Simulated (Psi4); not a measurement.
**HF/def2-SVP (core potential, sweep point 2) run of FTl (TlF)**

Aim: the vertical electron affinity of FTl (TlF) at HF/def2-SVP (core potential, sweep point 2), from 2 runs. Input form: a Python script.

The calculation is run with Psi4 1.11.

### 1 Starting point

FTl: 2 atoms, total charge 0, spin state singlet. SMILES: `[F][Tl]`. The bond length is the measured one.

Bond lengths: F1–Tl2 2.084 Å.

### 2 The energy at HF/def2-SVP (core potential, sweep point 2)

ftl.py

```python
import psi4

psi4.set_memory(1600000000)
psi4.set_num_threads(1)
psi4.set_output_file('output.dat', False)

molecule = psi4.geometry("""
F      0.000000     0.000000     0.000000
Tl     0.000000     0.000000     2.084438
symmetry c1
""")

options = {'basis': 'def2-SVP', 'reference': 'rhf', 'puream': True, 'scf_type': 'pk'}
psi4.set_options(options)

result, w = psi4.energy('hf', return_wfn=True)
print('E =', round(result, 9))
for k, v in sorted(psi4.core.scalar_variables().items()):
    print(f'{k:45s} {v:18.10f}')
```

Launch:

```sh
python ftl.py
```

output.dat:

```text
Psi4 1.11 release

   => Loading Basis Set <=

    Name: DEF2-SVP
    Role: ORBITAL
    Keyword: BASIS

    !!!  WARNING: ECP capability is in beta. Please check occupations closely.  !!!

         ---------------------------------------------------------
                                   SCF
                              RHF Reference
                        1 Threads,   1525 MiB Core
         ---------------------------------------------------------

  ==> Geometry <==

    Molecular point group: c1
    Full point group: C_inf_v

    Geometry (in Angstrom), charge = 0, multiplicity = 1:

[... 88 lines left out ...]
                        Total Energy        Delta E     RMS |[F,P]|
[... 2 lines left out ...]
   @RHF iter   1:  -270.81587403699308   -1.63259e+00   1.18629e-02 ADIIS/DIIS
[... 1 line left out ...]
   @RHF iter   3:  -270.90774915148057   -4.25827e-02   6.10530e-04 ADIIS/DIIS
[... 1 line left out ...]
   @RHF iter   5:  -270.90814948268917   -5.45339e-05   4.07356e-05 DIIS
[... 1 line left out ...]
   @RHF iter   7:  -270.90815473863097   -4.39434e-07   2.20261e-06 DIIS
[... 1 line left out ...]
  Energy and wave function converged.
[... 29 lines left out ...]
  @RHF Final Energy:  -270.90815475169904
[... 3 lines left out ...]
    Nuclear Repulsion Energy =             47.9815148335570569
    One-Electron Energy =                -538.1635782072402208
    Two-Electron Energy =                 219.2739086219841056
    Total Energy =                       -270.9081547516990440

Computation Completed

Properties will be evaluated at   0.000000,   0.000000,   0.000000 [a0]

Properties computed using the SCF density matrix

 Multipole Moments:

 ------------------------------------------------------------------------------------
     Multipole            Electronic (a.u.)      Nuclear  (a.u.)        Total (a.u.)
 ------------------------------------------------------------------------------------

 L = 1.  Multiply by 2.5417464519 to convert [e a0] to [Debye]
 Dipole X            :         -0.0000000            0.0000000           -0.0000000
 Dipole Y            :         -0.0000000            0.0000000           -0.0000000
 Dipole Z            :         27.0521272          -25.4273878            1.6247394
 Magnitude           :                                                    1.6247394

 ------------------------------------------------------------------------------------

	total time  =          1 seconds =       0.02 minutes
```

Standard output:

```text
E = -270.908154752
CURRENT ENERGY                                   -270.9081547517
CURRENT REFERENCE ENERGY                         -270.9081547517
DD SOLVATION ENERGY                                 0.0000000000
HF KINETIC ENERGY                                 155.9425719584
HF POTENTIAL ENERGY                              -426.8507267101
HF TOTAL ENERGY                                  -270.9081547517
HF VIRIAL RATIO                                     2.7372302595
NUCLEAR REPULSION ENERGY                           47.9815148336
ONE-ELECTRON ENERGY                              -538.1635782072
PCM POLARIZATION ENERGY                             0.0000000000
PE ENERGY                                           0.0000000000
SCF ITERATION ENERGY                             -270.9081547517
SCF ITERATIONS                                      8.0000000000
SCF TOTAL ENERGY                                 -270.9081547517
TWO-ELECTRON ENERGY                               219.2739086220
```

Wall time 2.4 s (1 thread of Intel Xeon 6975P-C (Granite Rapids), shared host); peak memory 0.19 GiB.

### 3 The doublet anion

calc.py

```python
import psi4

psi4.set_memory(1600000000)
psi4.set_num_threads(1)
psi4.core.set_output_file('run.log', False)

molecule = psi4.geometry("""
-1 2
F      0.000000     0.000000     0.000000
Tl     0.000000     0.000000     2.084438
units angstrom
symmetry c1
""")

psi4.set_options({
    'basis': 'def2-SVP',
    'reference': 'uhf',
    'puream': True,
    'scf_type': 'pk',
    'maxiter': 150,
})

result = psi4.energy("scf", molecule=molecule)
print('E =', round(result, 9))
```

Launch:

```sh
python calc.py
```

run.log:

```text
=> Loading Basis Set <=

    Name: DEF2-SVP
    Role: ORBITAL
    Keyword: BASIS

    !!!  WARNING: ECP capability is in beta. Please check occupations closely.  !!!

         ---------------------------------------------------------
                                   SCF
                              UHF Reference
                        1 Threads,   1525 MiB Core
         ---------------------------------------------------------

  ==> Geometry <==

    Molecular point group: c1
    Full point group: C_inf_v

    Geometry (in Angstrom), charge = -1, multiplicity = 2:

[... 90 lines left out ...]
   @UHF iter SAD:  -269.18328588148205   -2.69183e+02   0.00000e+00
[... 2 lines left out ...]
   @UHF iter   3:  -270.88330690662480   -3.74573e-02   8.62829e-04 DIIS/ADIIS
[... 2 lines left out ...]
   @UHF iter   6:  -270.88420600824605   -1.39912e-05   1.86662e-05 DIIS
[... 2 lines left out ...]
   @UHF iter   9:  -270.88420767730844   -4.36347e-08   8.68790e-07 DIIS
[... 5 lines left out ...]
   @S^2 Expected:                7.500000000E-01
[... 2 lines left out ...]
   @S   Observed:                5.000000000E-01
[... 49 lines left out ...]
    Nuclear Repulsion Energy =             47.9815148335570569
[... 2 lines left out ...]
    Total Energy =                       -270.8842076773084386
[... 1 line left out ...]
  UHF NO Occupations:
  HONO-2 :   14  A 1.9998974
  HONO-1 :   15  A 1.9959677
  HONO-0 :   16  A 1.0000000
  LUNO+0 :   17  A 0.0040323
  LUNO+1 :   18  A 0.0001026
  LUNO+2 :   19  A 0.0000890
  LUNO+3 :   20  A 0.0000266

Computation Completed

Properties will be evaluated at   0.000000,   0.000000,   0.000000 [a0]

Properties computed using the SCF density matrix

 Multipole Moments:

 ------------------------------------------------------------------------------------
     Multipole            Electronic (a.u.)      Nuclear  (a.u.)        Total (a.u.)
 ------------------------------------------------------------------------------------

 L = 1.  Multiply by 2.5417464519 to convert [e a0] to [Debye]
 Dipole X            :         -0.0000000            0.0000000           -0.0000000
 Dipole Y            :          0.0000000            0.0000000            0.0000000
 Dipole Z            :         26.6242522          -25.4273878            1.1968644
 Magnitude           :                                                    1.1968644

 ------------------------------------------------------------------------------------

	total time  =          1 seconds =       0.02 minutes
```

On the terminal:

```text
E = -270.884207677
```

Wall time 2.7 s (1 thread of Intel Xeon 6975P-C (Granite Rapids), shared host); peak memory 0.19 GiB.

### 4 Results

At HF/def2-SVP (core potential, sweep point 2):

```
                                         quantity          value
                        singlet FTl: total energy  -270.90815 Eh
                       singlet FTl: dipole moment         4.13 D
                         singlet FTl: HOMO energy      -10.36 eV
                         singlet FTl: LUMO energy        0.84 eV
                       singlet FTl: HOMO–LUMO gap       11.20 eV
                      doublet anion: total energy  -270.88421 Eh
doublet anion: HOMO energy (highest over α and β)        0.45 eV
 doublet anion: LUMO energy (lowest over α and β)        5.71 eV
                              doublet anion: ⟨S²⟩          0.759
vertical electron affinity (to the doublet anion)      -0.652 eV
```

What this shows: The anion lies 0.65 eV (15.0 kcal/mol) above the neutral: the electron isn't bound at this level, and such a value depends on the basis. Without diffuse functions anions come out too high. Hartree–Fock misses the correlation that binds many anions. The HOMO of this anion lies above zero, so its frontier levels hang on the basis. The HOMO (doublet anion) lies at positive energy, 0.45 eV: the electron is unbound at this level or held by a compact basis; values depend on the basis.
